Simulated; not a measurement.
**H2S2Si: atomisation energy in Python**

The task is an atomisation energy, for H2S2Si. SMILES: [SiH2]1SS1.

Program: an electronic-structure code through its Python package. Level of theory: r2SCAN0/def2-TZVPP. These are calculated values, not measurements.

### 1 The system

Bond lengths: Si1–S2 2.069 Å, Si1–S3 2.066 Å, S2–S3 2.066 Å, Si1–H4 1.475 Å, Si1–H5 1.519 Å. Angles: Si1–S2–S3 60.0°, S2–Si1–S3 60.0°, S2–Si1–H4 114.2°, S2–Si1–H5 115.2°, S3–Si1–H4 115.9°, S3–Si1–H5 114.9°, H4–Si1–H5 121.5°, Si1–S3–S2 60.1°.

h2s2si.xyz, read by the script:

```xyz
5

Si   -0.26490    0.22140   -0.22820
S     1.67380   -0.31880    0.25250
S     0.07930   -1.30410    1.12240
H    -0.69200   -0.19580   -1.57650
H    -0.74630    1.52360    0.38830
```

### 2 Script

h2s2si_tae.py reads:

```python
"""Atomisation energy of H2S2Si at the given geometry."""

from collections import Counter

import dft

BASIS = "def2-TZVPP"
FUNCTIONAL = "R2SCAN0"


def single_point(molecule, charge=0, unpaired=0):
    calc = molecule.calculation().basis(gaussian=BASIS).functional(FUNCTIONAL)
    if charge:
        calc = calc.charge(charge)
    if unpaired:
        calc = calc.spin("collinear", total=unpaired)
    return calc.run(threads=1, pin="off").report["free_energy_ev"]


def main() -> None:
    system = dft.Crystal.molecule_from_extxyz("h2s2si.xyz")

    # unpaired electrons of the ground-state atoms
    unpaired = {"Si": 2, "S": 2, "H": 1}
    counts = Counter(site.symbol for site in system.cartesian_sites)
    atom_energy = {s: single_point(dft.Crystal.molecule().atom(s, (0, 0, 0)), 0, unpaired[s]) for s in counts}
    whole = single_point(system, 0, 0)
    for s, e in atom_energy.items():
        print(f"{s:2s} x{counts[s]}  {e:14.5f} eV")
    print(f"H2S2Si: {whole:.5f} eV")
    split = sum(counts[s] * e for s, e in atom_energy.items()) - whole
    print(f"atomisation energy (no zero-point term): {96.485332 * split:.1f} kJ/mol, {split / sum(counts.values()):.3f} eV an atom")


if __name__ == "__main__":
    main()
```

### 3 What the engine is handed

The package turns the script's settings into the engine's input (first run):

```yaml
crystal:
  periodic: [false, false, false]
  atoms:
    - { symbol: Si, position_ang: [0.0, 0.0, 0.0] }
basis:
  gaussian:
    orbitals: def2-TZVPP
hamiltonian:
  xc: r2scan0
magnetization:
  spin_polarized: true
  initial_magnetization: 2.0
```

### 4 Running it

Run with:

```
> python h2s2si_tae.py
```

Output:

```text
Si x1     -7873.33579 eV
S  x2    -10832.40327 eV
H  x2       -13.60215 eV
H2S2Si: -29579.92480 eV
atomisation energy (no zero-point term): 1406.6 kJ/mol, 2.916 eV an atom
```

It took 8 s on 1 thread of Arm Neoverse V2, shared host; peak memory 0.37 GiB.

### 5 What changed from run to run

The engine's inputs for the other runs:

Run 2, against run 1:

```diff
@@ -4 +4 @@
-    - { symbol: Si, position_ang: [0.0, 0.0, 0.0] }
+    - { symbol: S, position_ang: [0.0, 0.0, 0.0] }
```

Run 3, against run 1:

```diff
@@ -4 +4 @@
-    - { symbol: Si, position_ang: [0.0, 0.0, 0.0] }
+    - { symbol: H, position_ang: [0.0, 0.0, 0.0] }
@@ -12 +12 @@
-  initial_magnetization: 2.0
+  initial_magnetization: 1.0
```

Run 4, against run 1:

```diff
@@ -4 +4,5 @@
-    - { symbol: Si, position_ang: [0.0, 0.0, 0.0] }
+    - { symbol: Si, position_ang: [-0.2649, 0.2214, -0.2282] }
+    - { symbol: S, position_ang: [1.6738, -0.3188, 0.2525] }
+    - { symbol: S, position_ang: [0.0793, -1.3041, 1.1224] }
+    - { symbol: H, position_ang: [-0.692, -0.1958, -1.5765] }
+    - { symbol: H, position_ang: [-0.7463, 1.5236, 0.3883] }
@@ -10,3 +13,0 @@
-magnetization:
-  spin_polarized: true
-  initial_magnetization: 2.0
```

### 6 The engine's runs

The 4 runs, in the order started:

```tsv
run	system	unpaired or total moment	energy (eV)	<S²>	SCF cycles	CPU time (s)
1	Si	2	-7873.3358	2.01	12	0.74
2	S	2	-10832.4033	2.01	13	0.72
3	H	1	-13.6022	0.75	9	0.24
4	H2S2Si	not set	-29579.9248	0.00	15	5.9
```

Totals carry meaning only in balanced differences at one level of theory.

### 7 Results

| quantity | value |
| --- | --- |
| atomisation energy, no zero point | 1406.6 kJ/mol |
| runs compared | 4 |

In words: Zero-point motion and spin-orbit terms of the atoms are left out, and both would lower it. 1406.6 kJ/mol from the electronic energies, without the zero-point term. The geometry is a force-field or estimated start, not a minimum of this method, and the basis set is short of its limit. All parts are taken at fixed geometry, without zero-point energy.
